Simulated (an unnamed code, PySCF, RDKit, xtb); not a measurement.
**Which structure has the formula CHSi3?**

Only the formula CHSi3 is given (odd number of electrons). Aim: find the structure of lowest free energy at 298.15 K, then its properties.

Plan: many cheap relaxations first (GFN2-xTB), then density-functional screening, relaxation at r2SCAN-D4/def2-SVP, vibrations and a final energy. The numbers are computed, not measured.

6 further runs of the same task are left out: 6 set aside as unsound or not needed.

## Step 1: Possible bonding patterns

A program enumerates the bonding patterns with one Lewis structure each (two rings at most, one unusual centre or charged pair), with their diastereomers. O–O, O–halogen and N–halogen bonds and N–N–N chains are not drawn. That gives 18 candidates.

c024 [Si]#[Si]C#[SiH]; c039 C#[Si][Si]#[Si]; c132 C1=[Si]2[Si]=[Si]12; c168 [C]#[Si][SiH]=[Si]; c208 [C]1=[Si]2[Si][Si@H]12; c266 [Si]=[Si]1C=[Si]1; c321 [Si]=[SiH]C#[Si]; c323 [C]#[Si][Si]#[SiH]; c405 [Si]1C2=[Si][Si@H]12; c427 [Si]=C[Si]#[Si]; c514 [Si]=[Si]1[C]=[SiH]1; c592 [Si]=C1[Si]=[SiH]1; c622 [Si]1[C@@H]2[Si]=[Si]12; c643 C1=[Si]=[Si]=[Si]1; c823 [C]#[Si-]1[Si+]=[SiH]1; c826 [C+]#[SiH-][Si]#[Si]; c829 [Si]1=C2[SiH][Si]=12; c835 [Si]#C[Si]#[SiH].

Candidates are built by distance geometry, with a force field where one applies, in up to four conformers (letters a to d). 16 starts with atoms placed at random are added, to find patterns that the rules miss.

## Step 2: First filter: tight binding

All 34 starts are relaxed the same way. One of them, c812 (atoms placed at random), in full:

start.xyz

```xyz
5
c812
C      0.439420    -0.099680    -0.250900
Si     0.707020     0.766420     1.437900
Si    -0.028010    -0.174980    -1.867320
Si    -1.285250     1.018310     0.735230
H      1.250300    -0.496180    -0.685970
```

The run is started by

```console
$ xtb start.xyz --gfn 2 --opt --uhf 1
```

Output, cut to the lines that bear on the results:

```text
* xtb version 6.7.1
[...]
          :  # basis functions                  35          :
[...]
          :  # electrons                        17          :
[...]
          :  Hamiltonian                  GFN2-xTB          :
[...]
          :  net charge                          0          :
          :  unpaired electrons                  1          :
[...]
   *** convergence criteria satisfied after 17 iterations ***
[...]
   *** GEOMETRY OPTIMIZATION CONVERGED AFTER 23 ITERATIONS ***
[...]
   *** convergence criteria satisfied after 3 iterations ***
[...]
         ::                     SUMMARY                     ::
         :::::::::::::::::::::::::::::::::::::::::::::::::::::
         :: total energy              -7.608464641987 Eh    ::
         :: gradient norm              0.000836232762 Eh/a0 ::
         :: HOMO-LUMO gap              1.230445654519 eV    ::
         ::.................................................::
         :: SCC energy                -7.673954306106 Eh    ::
         :: -> isotropic ES            0.012411641205 Eh    ::
         :: -> anisotropic ES         -0.008441725142 Eh    ::
         :: -> anisotropic XC         -0.021955218884 Eh    ::
         :: -> dispersion             -0.005456439965 Eh    ::
         :: repulsion energy           0.065489664119 Eh    ::
         :: add. restraining           0.000000000000 Eh    ::
         :: total charge              -0.000000000004 e     ::
         :::::::::::::::::::::::::::::::::::::::::::::::::::::
[...]
         9        1.0000           -0.2282868              -6.2120 (HOMO)
        10                         -0.1830687              -4.9816 (LUMO)
[...]
     #   Z          covCN         q      C6AA      α(0)
     1   6          3.092    -0.353    37.982    10.101
     2  14          1.908     0.151   196.147    29.766
     3  14          1.907     0.152   196.131    29.765
     4  14          2.296     0.138   194.694    30.106
     5   1          0.924    -0.088     5.167     3.555
[...]
     #   Z sym  total        # sym  WBO       # sym  WBO       # sym  WBO
 ---------------------------------------------------------------------------
     1   6      3.900 --     3      1.317     2      1.315     5      0.964
                             4      0.303
     2  14      2.843 --     1      1.315     4      1.254     3      0.273
     3  14      2.842 --     1      1.317     4      1.251     2      0.273
     4  14      2.833 --     2      1.254     3      1.251     1      0.303
     5   1      0.992 --     1      0.964
 ---------------------------------------------------------------------------
[...]
molecular dipole:
                 x           y           z       tot (Debye)
 q only:       -0.997       0.822       0.253
   full:       -0.177       0.293       0.014       0.872
molecular quadrupole (traceless):
[...]
          | TOTAL ENERGY               -7.608464641987 Eh   |
          | GRADIENT NORM               0.000836232762 Eh/α |
          | HOMO-LUMO GAP               1.230445654519 eV   |
           -------------------------------------------------
[...]
```

## Step 3: The minima found

32 of the 34 relaxations converged; 20 ended on a minimum already found. 12 distinct structures remain:

```
label             start          SMILES after     spin  energy (kcal/mol)           note
 c436  random and drawn      [Si]#C[Si]#[SiH]  doublet                0.0               
c132a  drawn and random  [CH]1[Si][Si][Si]1 ‡  doublet                8.3               
 c634  random and drawn    [Si]=C1[Si]=[SiH]1  doublet               11.7               
c427a             drawn     [Si]=[Si]1C=[Si]1  doublet               12.2  bonds changed
c039a             drawn       C#[Si][Si]#[Si]  doublet               15.5               
 c397  random and drawn      [Si]=[SiH]C#[Si]  doublet               15.9               
c514a  drawn and random      [Si]#[Si]C#[SiH]  doublet               17.8               
c405a  drawn and random    [SiH][C]1[Si][Si]1  doublet               20.9               
c592a             drawn    [Si][C]([Si])[SiH]  doublet               27.8  bonds changed
 c310            random    [C]1[Si][SiH][Si]1  doublet               28.6               
c323a  drawn and random    [C]#[Si][Si]#[SiH]  doublet               37.2               
c168a             drawn    [C]#[Si][SiH]=[Si]  doublet               42.7
```

‡ marks the bonded skeleton alone, with all bonds drawn single: no Lewis structure was assigned that passes a check against the bond lengths.

GFN2-xTB has no spin polarisation, so it can't rank spin states and is rough for open shells.

## Step 4: Screening with a density functional

A choice of the minima (the low ones first, few conformers of a pattern, up to a cap) and the lowest that fell apart get a single point at r2SCAN-D4/def2-SVP on the tight-binding geometry, and one at HF/STO-3G for comparison. The first, c436:

input.yaml

```yaml
crystal:
  periodic: [false, false, false]
  atoms:
    - {symbol: C, position_ang: [0.118638, 0.930674, 0.668368]}
    - {symbol: Si, position_ang: [-0.891834, -0.432301, 0.248422]}
    - {symbol: Si, position_ang: [-2.091735, -2.171359, -0.366801]}
    - {symbol: Si, position_ang: [1.055727, 2.318013, 1.175301]}
    - {symbol: H, position_ang: [-1.144847, -2.548727, -1.541791]}
basis:
  gaussian:
    orbitals: def2-SVP
magnetization:
  spin_polarized: true
  initial_magnetization: 1
hamiltonian:
  xc: {name: r2SCAN}
  dispersion: d4
scf:
  lower_state_search: "off"
```

The run is started by

```console
$ dft run input.yaml --threads 1 --pin off --max-ram 2610MiB --events-out events.jsonl --progress --plain --runs-dir runs
```

Output, cut to the lines that bear on the results:

```text
Warning: RAYON_NUM_THREADS=1 ignored (pool sized by the plan → 1); use --threads N
Functional definition: r2SCAN
  name "r2SCAN"
[...]
804 factors; their error is unknown
[...]
mean field -24669.83225638 eV, -906.5996136091 hartree, gradient 3.1e-6 eV, S^2 0.762537; 0 other end points of the search recorded, 0 dependent functions left out
reference -24669.83226786 eV, -906.5996140310 hartree; 25, 24 occupied and 48, 49 virtual orbitals, 804 factors
Total energy: -24669.87285542 eV, -906.6011055961 hartree
Checks for a lower state left out: stability, starts, cluster_reference, orbital_swaps, neighbouring_geometries, increment
```

Run time: 4.8 s. Hardware: 1 thread of Arm Neoverse V1, shared host.

Relative energies in kcal/mol, each column from its lowest structure that stays in one piece:

```
label                SMILES     spin  GFN2-xTB  HF/STO-3G  r2SCAN-D4/def2-SVP
c132a  [CH]1[Si][Si][Si]1 ‡  doublet       8.3        0.0                 0.0
 c634    [Si]=C1[Si]=[SiH]1  doublet      11.7       22.0                 6.3
c427a     [Si]=[Si]1C=[Si]1  doublet      12.2       19.4                 6.7
c405a    [SiH][C]1[Si][Si]1  doublet      20.9       10.4                 8.2
 c436      [Si]#C[Si]#[SiH]  doublet       0.0       50.3                29.2
 c397      [Si]=[SiH]C#[Si]  doublet      15.9       50.0                43.2
c514a      [Si]#[Si]C#[SiH]  doublet      17.8       55.7                47.8
c039a       C#[Si][Si]#[Si]  doublet      15.5       74.1                66.8
```

‡ marks the bonded skeleton alone, with all bonds drawn single: no Lewis structure was assigned that passes a check against the bond lengths.

## Step 5: Relaxing the best candidates

4 candidates are relaxed at r2SCAN-D4/def2-SVP (chosen among the lowest in one piece). The first, c132a:

input.yaml

```yaml
crystal:
  periodic: [false, false, false]
  atoms:
    - {symbol: C, position_ang: [-1.121547, -0.097124, 1.951883]}
    - {symbol: Si, position_ang: [-1.970873, 1.282058, 1.058125]}
    - {symbol: Si, position_ang: [-3.283099, -0.611964, 1.012852]}
    - {symbol: Si, position_ang: [-1.305362, -1.780470, 1.208284]}
    - {symbol: H, position_ang: [-0.485701, 0.084429, 2.822995]}
basis:
  gaussian: {orbitals: def2-SVP}
magnetization: {spin_polarized: true, initial_magnetization: 1}
hamiltonian: {xc: {name: r2SCAN}, dispersion: d4}
relax: {f_tol: 0.003}
```

The run is started by

```console
$ dft run input.yaml --threads 1 --pin off --max-ram 2610MiB --events-out events.jsonl --progress --plain --runs-dir runs
```

Output, cut to the lines that bear on the results:

```text
Warning: RAYON_NUM_THREADS=1 ignored (pool sized by the plan → 1); use --threads N
[...]
[... 2 set-up lines as earlier in the session ...]
[...]
804 factors; their error is unknown
[...]
mean field -24671.09235395 eV, -906.6459213408 hartree, gradient 1.3e-5 eV, S^2 0.764618; 6 other end points of the search recorded, 0 dependent functions left out
[...]
reference -24671.09236415 eV, -906.6459217154 hartree; 25, 24 occupied and 48, 49 virtual orbitals, 804 factors
relax step   1: F+E_penalty+E_count = -24671.13788753 eV  Δ(F+E_penalty+E_count) = +0.000e0 eV  max|allowed force component| = 1.690e0 eV/Å  Δτ_max = 0.0000 Å  (187 SCF iters, accepted)
[...]
relax step   6: F+E_penalty+E_count = -24671.56328597 eV  Δ(F+E_penalty+E_count) = -2.313e-4 eV  max|allowed force component| = 3.399e-3 eV/Å  Δτ_max = 0.0057 Å  (48 SCF iters, accepted)
[...]
relax step   7: F+E_penalty+E_count = -24671.56328944 eV  Δ(F+E_penalty+E_count) = -3.476e-6 eV  max|allowed force component| = 7.712e-4 eV/Å  Δτ_max = 0.0007 Å  (34 SCF iters, accepted)
804 factors; their error is unknown
[...]
mean field -24671.51960742 eV, -906.6616226161 hartree, gradient 4.7e-5 eV, S^2 0.764031; 6 other end points of the search recorded, 0 dependent functions left out
[...]
reference -24671.51961769 eV, -906.6616229935 hartree; 25, 24 occupied and 48, 49 virtual orbitals, 804 factors
Total energy: -24671.56329971 eV, -906.6632282783 hartree
Atom 0 at    -1.246924    -0.126912     1.892423 Å, force    -0.000771     0.000283     0.000252 eV/Å
Atom 1 at    -1.898928     1.364155     0.984687 Å, force     0.000204    -0.000019     0.000143 eV/Å
Atom 2 at    -3.158765    -0.574929     1.224117 Å, force     0.000391     0.000008     0.000057 eV/Å
Atom 3 at    -1.204730    -1.831763     1.141487 Å, force     0.000155    -0.000053     0.000138 eV/Å
Atom 4 at    -0.657235     0.046377     2.811426 Å, force     0.000022    -0.000218    -0.000590 eV/Å
Dipole moment:     0.053919     0.022588     0.221429 e Å
```

It took 96 s on 1 thread of Arm Neoverse V1, shared host.

Energy change by step (eV): 0.0000, -0.3896, -0.4231, -0.4251, -0.4252, -0.4254, -0.4254.

After the run. Bond lengths: C1–Si2 1.863 Å, Si2–Si3 2.325 Å, C1–Si4 1.863 Å, Si3–Si4 2.325 Å, C1–H5 1.106 Å. Angles: C1–Si2–Si3 58.1°, Si2–C1–Si4 122.9°, Si2–Si3–Si4 89.5°, C1–Si4–Si3 58.1°, Si2–C1–H5 117.8°, Si4–C1–H5 117.8°. A long bond or contact: C1–Si3 2.074 Å.

## Step 6: The relaxed candidates

```
label     spin  r2SCAN-D4/def2-SVP (kcal/mol)  r2SCAN-D4/def2-SVP, relaxed (kcal/mol)     time                                  note
c132a  doublet                            0.0                                     0.0     96 s                                      
c427a  doublet                            6.7                                     4.4  2.1 min  rearranged to [Si]1[CH]2[Si][Si]12 ‡
 c634  doublet                            6.3                                    14.1  1.8 min                                      
c405a  doublet                            8.2                                    17.0     92 s
```

‡ marks the bonded skeleton alone, with all bonds drawn single: no Lewis structure was assigned that passes a check against the bond lengths.

c132a: Bond lengths: C1–Si2 1.863 Å, Si2–Si3 2.325 Å, C1–Si4 1.863 Å, Si3–Si4 2.325 Å, C1–H5 1.106 Å. Angles: C1–Si2–Si3 58.1°, Si2–C1–Si4 122.9°, Si2–Si3–Si4 89.5°, C1–Si4–Si3 58.1°, Si2–C1–H5 117.8°, Si4–C1–H5 117.8°. A long bond or contact: C1–Si3 2.074 Å.

c427a: Bond lengths: C1–Si2 1.863 Å, C1–Si3 1.850 Å, Si2–Si3 2.355 Å, Si3–Si4 2.281 Å, C1–H5 1.105 Å. Angles: C1–Si2–Si3 50.4°, Si2–C1–Si3 78.7°, C1–Si3–Si2 50.9°, C1–Si3–Si4 57.0°, Si2–Si3–Si4 107.8°, Si2–C1–H5 115.7°, Si3–C1–H5 165.5°. A long bond or contact: C1–Si4 2.006 Å.

c634: Bond lengths: C1–Si2 1.867 Å, C1–Si3 1.854 Å, Si2–Si3 2.235 Å, C1–Si4 1.745 Å, Si3–H5 1.502 Å. Angles: C1–Si2–Si3 52.8°, Si2–C1–Si3 73.8°, Si2–C1–Si4 172.6°, Si3–C1–Si4 113.6°, C1–Si3–Si2 53.4°, C1–Si3–H5 115.6°, Si2–Si3–H5 169.0°.

c405a: Bond lengths: C1–Si2 1.820 Å, C1–Si3 1.821 Å, Si2–Si3 2.358 Å, C1–Si4 1.822 Å, Si4–H5 1.535 Å. Angles: C1–Si2–Si3 49.6°, Si2–C1–Si3 80.7°, Si2–C1–Si4 139.6°, Si3–C1–Si4 139.5°, C1–Si3–Si2 49.6°, C1–Si4–H5 95.2°.

## Step 7: Are they minima? Harmonic frequencies

The lowest few in one piece go on as finalists (c405a drops out). Harmonic vibrations at r2SCAN-D4/def2-SVP test each finalist and give the zero-point energy and the thermal terms. The first, c132a:

input.yaml

```yaml
crystal:
  periodic: [false, false, false]
  atoms:
    - symbol: C
      position_ang: [-1.246924, -0.126912, 1.892423]
    - symbol: Si
      position_ang: [-1.898928, 1.364155, 0.984687]
    - symbol: Si
      position_ang: [-3.158765, -0.574929, 1.224117]
    - symbol: Si
      position_ang: [-1.204730, -1.831763, 1.141487]
    - symbol: H
      position_ang: [-0.657235, 0.046377, 2.811426]
basis:
  gaussian: {orbitals: def2-SVP}
scf: {lower_state_search: "off"}
magnetization: {spin_polarized: true, initial_magnetization: 1}
phonons: {}
hamiltonian: {xc: {name: r2SCAN}, dispersion: d4}
```

The run is started by

```console
$ dft run input.yaml --threads 1 --pin off --max-ram 2610MiB --events-out events.jsonl --progress --plain --runs-dir runs
```

Output, cut to the lines that bear on the results:

```text
Warning: RAYON_NUM_THREADS=1 ignored (pool sized by the plan → 1); use --threads N
[... 2 set-up lines as earlier in the session ...]
[...]
804 factors; their error is unknown
[...]
mean field -24671.51963742 eV, -906.6616237186 hartree, gradient 6.6e-6 eV, S^2 0.764035; 0 other end points of the search recorded, 0 dependent functions left out
[...]
reference -24671.51964772 eV, -906.6616240969 hartree; 25, 24 occupied and 48, 49 virtual orbitals, 804 factors
[...]
804 factors; their error is unknown
[...]
mean field -24671.51956951 eV, -906.6616212227 hartree, gradient 2.8e-6 eV, S^2 0.764040; 0 other end points of the search recorded, 0 dependent functions left out
[...]
reference -24671.51957980 eV, -906.6616216010 hartree; 25, 24 occupied and 48, 49 virtual orbitals, 804 factors
[...]
804 factors; their error is unknown
[...]
mean field -24671.51956977 eV, -906.6616212323 hartree, gradient 2.5e-6 eV, S^2 0.764025; 0 other end points of the search recorded, 0 dependent functions left out
[...]
reference -24671.51958006 eV, -906.6616216106 hartree; 25, 24 occupied and 48, 49 virtual orbitals, 804 factors
Total energy: -24671.56332974 eV, -906.6632293817 hartree
Atom 0 at    -1.246924    -0.126912     1.892423 Å, force    -0.000237     0.000420     0.000631 eV/Å
Atom 1 at    -1.898928     1.364155     0.984687 Å, force    -0.000047    -0.000055    -0.000037 eV/Å
Atom 2 at    -3.158765    -0.574929     1.224117 Å, force     0.000419     0.000018    -0.000026 eV/Å
Atom 3 at    -1.204730    -1.831763     1.141487 Å, force    -0.000074    -0.000151    -0.000042 eV/Å
Atom 4 at    -0.657235     0.046377     2.811426 Å, force    -0.000061    -0.000232    -0.000526 eV/Å
Dipole moment:     0.053926     0.022590     0.221430 e Å
Vibrations: 208.96 360.90 373.60 416.59 669.89 723.31 744.43 798.95 3069.68 cm⁻¹, zero-point energy 0.456653 eV
Checks for a lower state left out: stability, starts, cluster_reference, orbital_swaps, neighbouring_geometries, increment
```

It took 2.2 min on 1 thread of Arm Neoverse V1, shared host.

## Step 8: Zero-point energy and free-energy terms

At 298.15 K and 1 atm, ideal gas, rigid rotor and harmonic oscillator:

```
label                  SMILES     spin  point group  lowest mode (cm⁻¹)  zero-point (kcal/mol)  G − E (kcal/mol)
c132a    [CH]1[Si][Si][Si]1 ‡  doublet           Cs                 209                   10.5              -7.8
c427a  [Si]1[CH]2[Si][Si]12 ‡  doublet           Cs                 209                    9.8              -8.8
 c634      [Si]=C1[Si]=[SiH]1  doublet           Cs                  90                    8.5             -10.5
```

‡ marks the bonded skeleton alone, with all bonds drawn single: no Lewis structure was assigned that passes a check against the bond lengths.

## Step 9: The final energy

Single points at CCSD(T)/def2-SVP + MP2/def2-TZVPP - MP2/def2-SVP on the refined geometries decide the order.

c132a, CCSD(T)/def2-SVP:

input.yaml

```yaml
crystal:
  periodic: [false, false, false]
  atoms:
    - {symbol: C, position_ang: [-1.246924, -0.126912, 1.892423]}
    - {symbol: Si, position_ang: [-1.898928, 1.364155, 0.984687]}
    - {symbol: Si, position_ang: [-3.158765, -0.574929, 1.224117]}
    - {symbol: Si, position_ang: [-1.204730, -1.831763, 1.141487]}
    - {symbol: H, position_ang: [-0.657235, 0.046377, 2.811426]}
basis:
  gaussian: {orbitals: def2-SVP}
magnetization: {spin_polarized: true, initial_magnetization: 1}
correlation: {method: ccsd_t, frozen_orbitals: {H: 0, Si: 5, C: 1}}
scf: {omitted_lower_state_checks: [cluster_reference]}
```

The run is started by

```console
$ dft run input.yaml --threads 1 --pin off --max-ram 2610MiB --events-out events.jsonl --progress --plain --runs-dir runs
```

Output, cut to the lines that bear on the results:

```text
Warning: RAYON_NUM_THREADS=1 ignored (pool sized by the plan → 1); use --threads N
Functional definition: HF
  name "HF"
[...]
697 factors; integrals over basis functions are off by at most 7.7e-4 eV
[...]
mean field -24621.08993649 eV, -904.8083663920 hartree, gradient 1.7e-6 eV, S^2 0.836144; 7 other end points of the search recorded, 0 dependent functions left out
16 core orbitals not correlated: weight in the atoms' cores, before any rotation towards them, 1.000 or more for the frozen orbitals, at most 0.000 for the correlated occupied ones
reference -24621.08993649 eV, -904.8083663920 hartree; 9, 8 occupied and 48, 49 virtual orbitals, 697 factors
second order -9.98676730 eV of doubles, -0.00000000 eV of singles
cycle   1  -10.40512905 eV  change   -4.2e-1 eV  update   1.3e-1
[...]
cycle  15  -11.02580256 eV  change    5.8e-6 eV  update   6.9e-6
perturbative correction -0.65664280 eV, -0.0241311779 hartree
Total energy: -24632.77238186 eV, -905.2376883405 hartree
Checks for a lower state left out: cluster_reference
```

Run time: 9.3 s. Hardware: 1 thread of Arm Neoverse V1, shared host.

## Step 10: c132a at MP2/def2-TZVPP

input.yaml

```yaml
crystal:
  periodic: [false, false, false]
  atoms:
    - symbol: C
      position_ang: [-1.246924, -0.126912, 1.892423]
    - symbol: Si
      position_ang: [-1.898928, 1.364155, 0.984687]
    - symbol: Si
      position_ang: [-3.158765, -0.574929, 1.224117]
    - symbol: Si
      position_ang: [-1.204730, -1.831763, 1.141487]
    - symbol: H
      position_ang: [-0.657235, 0.046377, 2.811426]
basis:
  gaussian: {orbitals: def2-TZVPP}
magnetization: {spin_polarized: true, initial_magnetization: 1}
correlation: {method: mp2, frozen_orbitals: {H: 0, Si: 5, C: 1}}
```

The run is started by

```console
$ dft run input.yaml --threads 1 --pin off --max-ram 2610MiB --events-out events.jsonl --progress --plain --runs-dir runs
```

Output, cut to the lines that bear on the results:

```text
Warning: RAYON_NUM_THREADS=1 ignored (pool sized by the plan → 1); use --threads N
[... 2 set-up lines as earlier in the session ...]
[...]
1019 factors; integrals over basis functions are off by at most 8.3e-4 eV
[...]
mean field -24630.47467326 eV, -905.1532491068 hartree, gradient 2.2e-6 eV, S^2 0.904899; 7 other end points of the search recorded, 0 dependent functions left out
16 core orbitals not correlated: weight in the atoms' cores, before any rotation towards them, 1.000 or more for the frozen orbitals, at most 0.000 for the correlated occupied ones
reference -24630.47467326 eV, -905.1532491068 hartree; 9, 8 occupied and 146, 147 virtual orbitals, 1019 factors
second order -12.27821446 eV of doubles, -0.00000000 eV of singles
Total energy: -24642.75288772 eV, -905.6044651658 hartree
```

Run time: 22 s. Hardware: 1 thread of Arm Neoverse V1, shared host.

(Continued in part 2 of 2.)
